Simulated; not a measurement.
# Cd13Ir: a short molecular-dynamics run

A trajectory of Cd13Ir, a partly substituted structure with 14 atoms that was not relaxed first: 20 steps of 1.5 fs under a Langevin thermostat and barostat at 900 K and 1 GPa.

All numbers below are computed with an electronic-structure code (DFT PBE, plane waves, PAW, scalar-relativistic, no spin polarisation).

## (1) The starting structure

The cell holds 14 atoms (Cd13Ir): a = 7.821 Å, b = 7.530 Å, c = 5.806 Å, α = 97.15°, β = 95.99°, γ = 71.19°.

Structure file:

```xyz
14
Lattice="4.4102 4.5943 4.5402 4.2239 -4.3421 4.4733 3.5861 0.0384 -4.5659" Properties=species:S:1:pos:R:3 pbc="T T T"
Cd    6.3523   -1.3541    3.9410
Cd    6.2176   -1.3166    0.6583
Cd    6.4483    1.7269    0.6091
Cd    5.7937    2.2003    3.7983
Ir    2.2583    0.1104   -2.2375
Cd    8.4824   -2.5481    2.5850
Cd    3.5515   -2.5491    2.0571
Cd    7.7338   -1.4245    6.3450
Cd    9.0091    2.9362    2.1132
Cd    3.0326   -0.2007    0.3547
Cd    8.6361    0.0023    4.3448
Cd    8.5506    0.1766    1.0424
Cd    3.5949    0.2871    3.3171
Cd    8.0053    4.2348    0.1273
```

## (2) Molecular dynamics

input.yaml

```yaml
crystal:
  lattice:
    - [4.4102, 4.59426, 4.540179]
    - [4.223943, -4.342144, 4.473304]
    - [3.586119, 0.038398, -4.565858]
  atoms:
    - { symbol: Cd, position: [0.433862, 0.773784, 0.326385] }
    - { symbol: Cd, position: [0.26855, 0.593577, 0.704395] }
    - { symbol: Cd, position: [0.615842, 0.260376, 0.734068] }
    - { symbol: Cd, position: [0.784487, 0.325662, 0.267236] }
    - { symbol: Ir, position: [0.040821, 0.022655, 0.552836] }
    - { symbol: Cd, position: [0.366296, 0.981098, 0.759281] }
    - { symbol: Cd, position: [0.037806, 0.628847, 0.203159] }
    - { symbol: Cd, position: [0.628882, 0.995323, 0.210833] }
    - { symbol: Cd, position: [0.980105, 0.368515, 0.872813] }
    - { symbol: Cd, position: [0.181304, 0.241053, 0.338768] }
    - { symbol: Cd, position: [0.743323, 0.790929, 0.562455] }
    - { symbol: Cd, position: [0.595135, 0.597418, 0.948799] }
    - { symbol: Cd, position: [0.415042, 0.373483, 0.052112] }
    - { symbol: Cd, position: [0.964195, 0.053602, 0.983399] }
kpoints:
  mp_grid: { grid: [2, 2, 3] }
magnetization:
  spin_polarized: false
scf:
  occupations: { method: fermi_dirac, width: 0.1 }
hamiltonian:
  pseudopotentials: { kind: paw }
  xc: pbe
basis:
  ecutwfc: 420
md:
  timestep: 1.5
  n_steps: 20
  ensemble: npt_langevin
  temperature: 900.0
  initial_velocities: maxwell_boltzmann
  seed: 942975
  pressure: 1.0
accuracy: low
```

Launch:

```bash
dft run input.yaml --threads 2 --pin off --max-ram 2560MiB --backend cpu --events-out ev --progress --plain --runs-dir out
```

Output, shortened:

```text
Warning: md: disabling space-group detection — thermal motion breaks the input geometry's symmetry, so no spatial operation reduces the k-mesh or symmetrises the density; time reversal is kept, so that k and −k are solved as one point where they differ and the mesh holds both, and exact [...]
Warning: RAYON_NUM_THREADS=2 ignored (pool sized by the plan → 2); use --threads N
[...]
Pseudopotentials: kind: paw
Pseudopotential: Cd, paw, valence charge 20, recommended cutoff 420 eV (normal), Cd.paw
Pseudopotential: Ir, paw, valence charge 17, recommended cutoff 420 eV (normal), Ir.paw
Functional definition: PBE
[...]
Crystal: 14 atoms, lattice volume = 320.416 Å³
Basis set: ecut = 420 eV (smoothed over ±3.0 %; plane waves to 437.0 eV, density to 1747.9 eV), 6635 PW (Γ), exchange–correlation on 108×108×80 points (8 copies of the dense FFT grid, shifted against one another)
Bands: 167, of which v1, the nominal top of the filled ones, is band 139 counted from 1 (138 counted from 0)
Symmetry: 1 space group operations
k-points: 8 of 12 (time reversal used)
[...]
SCF iter   1: F=—  HF=-119238.748876 eV  |F-HF|=—  |Δ(HF+E_count)|=         —  Δρ=6.06e-3  dr2=4.58e-1  ethr=1.77e-3  ⟨swp⟩=5.2  Hψ=4354  notcnv=0  defer=66
[...]
md step     0: t =     0.00 fs  T =   835.7 K  F+E_penalty+E_count = -119238.71168866 eV  E_kin = 1.512342 eV  conserved = -119235.64693793 eV  P_inst = 5.1238 GPa  V = 320.4157 Å³  selection 1  (10 SCF iters)
[...]
md step     1: t =     1.50 fs  T =   867.7 K  F+E_penalty+E_count = -119238.76631937 eV  E_kin = 1.570182 eV  conserved = -119235.64704800 eV  P_inst = 5.0728 GPa  V = 320.4475 Å³  selection 1  (6 SCF iters)
[...]
SCF iter   6: F=-119238.831453 eV  HF=-119238.831453 eV  |F-HF|=7.01e-9  |Δ(HF+E_count)|=   8.40e-9  Δρ=1.02e-6  dr2=1.11e-8  ethr=5.05e-12  ⟨swp⟩=3.0  Hψ=4476  notcnv=0
```

## (3) The output, continued

Output, continued, shortened:

```text
[...]
md step     2: t =     3.00 fs  T =   846.1 K  F+E_penalty+E_count = -119238.83145250 eV  E_kin = 1.531048 eV  conserved = -119235.64709271 eV  P_inst = 4.9588 GPa  V = 320.5632 Å³  selection 1  (6 SCF iters)
[...]
md step     6: t =     9.00 fs  T =  1055.6 K  F+E_penalty+E_count = -119239.16300546 eV  E_kin = 1.910316 eV  conserved = -119235.64745375 eV  P_inst = 4.4732 GPa  V = 321.5034 Å³  selection 1  (5 SCF iters)
[...]
md step    10: t =    15.00 fs  T =  1141.3 K  F+E_penalty+E_count = -119239.61847081 eV  E_kin = 2.065414 eV  conserved = -119235.64771141 eV  P_inst = 3.3947 GPa  V = 324.0850 Å³  selection 1  (6 SCF iters)
[...]
md step    14: t =    21.00 fs  T =  1179.5 K  F+E_penalty+E_count = -119240.07092425 eV  E_kin = 2.134524 eV  conserved = -119235.64779086 eV  P_inst = 2.1449 GPa  V = 327.3216 Å³  selection 1  (5 SCF iters)
[...]
  atom   5  Ir    -1.43367390    -0.00235551     0.90396487
  atom   6  Cd     0.46373057    -0.08249274    -0.20045322
  atom   7  Cd     1.45425928    -0.65281777     0.07651184
  atom   8  Cd    -0.11246200    -0.22696082     0.64691426
[...]
--- Stress (GPa, compression-positive) ---
        0.264114       0.756477      -0.495814
        0.756477      -1.207221       0.229129
       -0.495814       0.229129       0.264569
  P = ⅓ Tr σ = -0.2262 GPa (-2.262 kbar)
--- MD trajectory: 20 steps, t = 0.0 → 30.0 fs ---
  final state: T = 1424.6 K   F+E_penalty+E_count = -119240.60889332 eV   E_kin = 2.577926 eV
  conserved energy: peak-to-peak 8.896e-4 eV (6.354e-5 eV/atom) at the most on one of 2 selections of grids, which stood over 28.5 fs
  cell: V = 332.0999 Å³ at the end; means of 21 rows, the approach among them: V = 324.9111 Å³, P_inst = 3.1844 GPa
  mean static stress (GPa): xx 2.7089  yy 1.3720  zz 3.4800  yz 0.5643  xz -0.5305  xy 0.3669
  the result is of one more SCF, on plane waves selected at the last cell: its energy does not rank with the rows'
```

It took 11 min on 2 threads of Arm Neoverse N1, shared host; peak memory 1.3 GiB.

## (4) Frames and traces

One step in 2; energies are changes from step 0; msd is the mean square displacement from the start, the centre of mass held:

```
time (fs)  T (K)  potential energy change (meV/atom)  conserved energy change (meV/atom)  volume (Å³/atom)  pressure (GPa)  msd Cd (Å²)  msd Ir (Å²)
      0.0    836                                 0.0                                0.00             22.89             5.1        0.000        0.000
      3.0    846                                -8.6                               -0.01             22.90             5.0        0.000        0.000
      6.0    954                               -18.7                               -0.02             22.92             4.8        0.001        0.000
      9.0   1056                               -32.2                               -0.04             22.96             4.5        0.002        0.000
     12.0   1152                               -48.5                               -0.04             23.05             4.0        0.003        0.001
     15.0   1141                               -64.8                               -0.06             23.15             3.4        0.005        0.001
     18.0   1203                               -81.4                               -0.06             23.26             2.8        0.007        0.001
     21.0   1180                               -97.1                               -0.06             23.38             2.1        0.010        0.001
     24.0   1230                              -111.8                               -0.06             23.50             1.6        0.013        0.002
     27.0   1289                              -124.5                               -0.06             23.62             1.0        0.016        0.002
     30.0   1425                              -135.5                               -0.05             23.72             0.6        0.020        0.002
```

time (fs), T (K) and a bar:
```
      0.0        836 
      1.5        868 ##
      3.0        846 #
      4.5        901 ###
      6.0        954 ######
      7.5       1031 ##########
      9.0       1056 ###########
     10.5       1063 ############
     12.0       1152 ################
     13.5       1114 ##############
     15.0       1141 ################
     16.5       1184 ##################
     18.0       1203 ###################
     19.5       1168 #################
     21.0       1180 ##################
     22.5       1244 #####################
     24.0       1230 ####################
     25.5       1261 ######################
     27.0       1289 #######################
     28.5       1333 #########################
     30.0       1425 ##############################
```

Pair distribution over the second half of the run:

```
r (Å)  g Cd–Cd  g Cd–Ir
 0.68     0.00     0.00
 0.84     0.00     0.00
 1.00     0.00     0.00
 1.16     0.00     0.00
 1.32     0.00     0.00
 1.48     0.00     0.00
 1.64     0.00     0.00
 1.80     0.00     0.00
 1.96     0.00     0.00
 2.12     0.00     0.00
 2.28     0.00     0.00
 2.44     0.00     0.99
 2.60     0.72     2.26
 2.76     2.17     2.17
```

## (5) Positions and forces

Extended XYZ, with forces in eV/Å:

```xyz
14
Lattice="4.412 4.596 4.542 4.225 -4.343 4.475 3.587 0.038 -4.567" Properties=species:S:1:pos:R:3:forces:R:3 pbc="T T T" time_fs=4.5 T=901 dE=-0.1884
Cd    6.354   -1.361    3.928   -1.122   -1.090   -1.209
Cd    6.217   -1.312    0.660   -1.117   -1.567    0.625
Cd    6.438    1.765    0.622   -2.115    2.337    1.924
Cd    5.800    2.208    3.804    1.345   -0.825   -1.478
Ir    2.264    0.105   -2.243   -1.884   -0.189    0.599
Cd    8.489   -2.565    2.592    0.978    0.052   -0.251
Cd    3.550   -2.574    2.055    1.371   -0.666    0.206
Cd    7.738   -1.426    6.345   -0.039   -0.627    1.372
Cd    9.032    2.919    2.110   -0.597   -0.233    2.046
Cd    3.037   -0.201    0.342    0.710    0.380    0.139
Cd    8.628    0.005    4.337    1.609    1.395   -0.712
Cd    8.534    0.184    1.055    1.438   -0.306    2.140
Cd    3.593    0.283    3.312    0.333   -1.057   -3.467
Cd    8.003    4.250    0.142   -0.912    2.396   -1.933
14
Lattice="4.415 4.599 4.545 4.229 -4.347 4.478 3.590 0.038 -4.571" Properties=species:S:1:pos:R:3:forces:R:3 pbc="T T T" time_fs=9.0 T=1056 dE=-0.4513
Cd    6.356   -1.371    3.917   -1.184   -0.994   -1.093
Cd    6.217   -1.309    0.659   -1.090   -1.500    0.596
Cd    6.424    1.807    0.640   -1.825    1.942    1.540
Cd    5.809    2.217    3.804    1.224   -0.817   -1.414
Ir    2.273    0.101   -2.251   -1.969   -0.193    0.695
Cd    8.504   -2.582    2.594    0.986    0.091   -0.244
Cd    3.550   -2.597    2.055    1.448   -0.658    0.189
Cd    7.744   -1.425    6.345   -0.047   -0.605    1.337
Cd    9.056    2.901    2.112   -0.712   -0.114    1.933
Cd    3.046   -0.201    0.327    0.711    0.343    0.204
Cd    8.626    0.005    4.325    1.563    1.377   -0.699
Cd    8.525    0.191    1.070    1.357   -0.317    1.892
Cd    3.592    0.281    3.300    0.261   -0.792   -2.952
Cd    8.012    4.270    0.152   -0.721    2.236   -1.985
14
Lattice="4.424 4.608 4.554 4.237 -4.356 4.487 3.597 0.039 -4.580" Properties=species:S:1:pos:R:3:forces:R:3 pbc="T T T" time_fs=13.5 T=1114 dE=-0.7909
Cd    6.365   -1.386    3.910   -1.190   -0.896   -0.964
Cd    6.227   -1.311    0.664   -1.039   -1.397    0.537
Cd    6.415    1.852    0.661   -1.500    1.551    1.174
Cd    5.828    2.226    3.799    1.062   -0.772   -1.281
Ir    2.281    0.093   -2.262   -1.932   -0.161    0.767
Cd    8.536   -2.601    2.599    0.910    0.076   -0.234
Cd    3.556   -2.615    2.056    1.493   -0.650    0.171
Cd    7.761   -1.429    6.354   -0.053   -0.554    1.242
Cd    9.084    2.883    2.117   -0.818    0.005    1.770
Cd    3.061   -0.202    0.314    0.691    0.304    0.234
Cd    8.634    0.009    4.318    1.465    1.318   -0.651
Cd    8.529    0.193    1.092    1.228   -0.284    1.592
Cd    3.598    0.278    3.287    0.206   -0.558   -2.390
Cd    8.035    4.302    0.157   -0.524    2.019   -1.968
14
Lattice="4.430 4.615 4.561 4.243 -4.362 4.494 3.603 0.039 -4.587" Properties=species:S:1:pos:R:3:forces:R:3 pbc="T T T" time_fs=16.5 T=1184 dE=-1.0240
Cd    6.372   -1.397    3.906   -1.148   -0.827   -0.880
Cd    6.236   -1.314    0.669   -0.998   -1.323    0.495
Cd    6.408    1.880    0.673   -1.284    1.316    0.964
Cd    5.843    2.233    3.796    0.955   -0.747   -1.183
Ir    2.287    0.087   -2.271   -1.878   -0.125    0.822
Cd    8.563   -2.613    2.607    0.830    0.048   -0.228
Cd    3.563   -2.625    2.057    1.509   -0.648    0.157
Cd    7.775   -1.433    6.365   -0.055   -0.500    1.142
Cd    9.105    2.873    2.124   -0.883    0.075    1.651
Cd    3.072   -0.203    0.305    0.675    0.284    0.235
Cd    8.646    0.014    4.316    1.366    1.245   -0.596
Cd    8.537    0.192    1.106    1.123   -0.239    1.394
Cd    3.602    0.273    3.276    0.188   -0.427   -2.030
Cd    8.054    4.325    0.160   -0.400    1.869   -1.942
14
Lattice="4.442 4.627 4.573 4.254 -4.373 4.505 3.612 0.039 -4.598" Properties=species:S:1:pos:R:3:forces:R:3 pbc="T T T" time_fs=21.0 T=1180 dE=-1.3592
Cd    6.383   -1.411    3.898   -1.072   -0.735   -0.754
Cd    6.251   -1.319    0.676   -0.923   -1.207    0.429
Cd    6.398    1.924    0.695   -0.987    1.002    0.686
Cd    5.864    2.241    3.789    0.823   -0.699   -1.025
Ir    2.292    0.083   -2.285   -1.740   -0.077    0.846
Cd    8.607   -2.632    2.621    0.703    0.004   -0.221
Cd    3.575   -2.637    2.060    1.504   -0.643    0.134
Cd    7.796   -1.437    6.388   -0.073   -0.413    0.978
Cd    9.133    2.860    2.139   -0.952    0.168    1.463
Cd    3.090   -0.204    0.295    0.632    0.247    0.207
Cd    8.668    0.020    4.313    1.224    1.136   -0.510
Cd    8.552    0.192    1.128    0.967   -0.186    1.115
Cd    3.609    0.264    3.255    0.166   -0.266   -1.530
Cd    8.088    4.359    0.161   -0.273    1.670   -1.819
14
Lattice="4.453 4.639 4.584 4.265 -4.384 4.516 3.621 0.039 -4.610" Properties=species:S:1:pos:R:3:forces:R:3 pbc="T T T" time_fs=25.5 T=1261 dE=-1.6591
Cd    6.393   -1.427    3.888   -0.982   -0.659   -0.639
Cd    6.265   -1.326    0.683   -0.857   -1.100    0.365
Cd    6.389    1.970    0.717   -0.732    0.745    0.463
Cd    5.881    2.244    3.779    0.723   -0.618   -0.847
Ir    2.298    0.080   -2.300   -1.577   -0.037    0.879
Cd    8.651   -2.646    2.631    0.576   -0.048   -0.215
Cd    3.586   -2.649    2.064    1.477   -0.640    0.106
Cd    7.816   -1.439    6.415   -0.096   -0.320    0.809
Cd    9.159    2.854    2.157   -1.006    0.247    1.265
Cd    3.110   -0.200    0.289    0.562    0.199    0.138
Cd    8.689    0.028    4.309    1.082    1.024   -0.419
Cd    8.567    0.188    1.146    0.834   -0.116    0.890
Cd    3.619    0.252    3.232    0.148   -0.147   -1.117
Cd    8.117    4.394    0.154   -0.152    1.471   -1.678
14
Lattice="4.463 4.649 4.595 4.275 -4.394 4.527 3.629 0.039 -4.621" Properties=species:S:1:pos:R:3:forces:R:3 pbc="T T T" time_fs=30.0 T=1425 dE=-1.8972
Cd    6.401   -1.438    3.875   -0.883   -0.594   -0.542
Cd    6.279   -1.334    0.689   -0.806   -1.016    0.320
Cd    6.376    2.021    0.736   -0.513    0.536    0.287
Cd    5.898    2.249    3.768    0.632   -0.548   -0.676
Ir    2.304    0.079   -2.312   -1.434   -0.002    0.904
Cd    8.695   -2.660    2.638    0.464   -0.082   -0.200
Cd    3.598   -2.659    2.072    1.454   -0.653    0.077
Cd    7.833   -1.440    6.440   -0.112   -0.227    0.647
Cd    9.186    2.855    2.174   -1.052    0.293    1.095
Cd    3.134   -0.194    0.284    0.496    0.158    0.066
Cd    8.709    0.040    4.300    0.937    0.911   -0.318
Cd    8.581    0.183    1.163    0.723   -0.033    0.700
Cd    3.626    0.236    3.211    0.150   -0.043   -0.792
Cd    8.145    4.429    0.147   -0.054    1.300   -1.567
```

## (6) What came out

| quantity | value |
| --- | --- |
| length | 20 steps of 1.5 fs |
| temperature, first and last step | 836 and 1425 K |
| temperature, second half | mean 1242 K, from 1141 to 1425 K |
| potential energy, second half | -103 meV/atom from the start |
| largest change of the conserved energy | 0.06 meV/atom |
| volume, first and last step | 22.89 and 23.72 Å³/atom |
| mean square displacement, second half | Cd 0.012, Ir 0.002 Å² |

Against a set 900 K the second half averages 1242 K, going from 1141 to 1425 K over that half. The conserved energy strays from its start by at most 0.06 meV/atom, under 0.1 % of the mean kinetic energy, so a step of 1.5 fs is short enough over this time. No atom gets farther than 0.34 Å from its start, with the drift of the whole removed, against a typical distance of 2.6 Å between sites at the start. The volume changes by +3.6 % from first to last step, and is still moving at the end, so it is no equilibrium value. Settings off the usual here: accuracy; they were drawn at random, not all are sound, and the numbers needn't be the system's own. A run of 30 fs with 14 atoms shows the motion but fixes no equilibrium value.
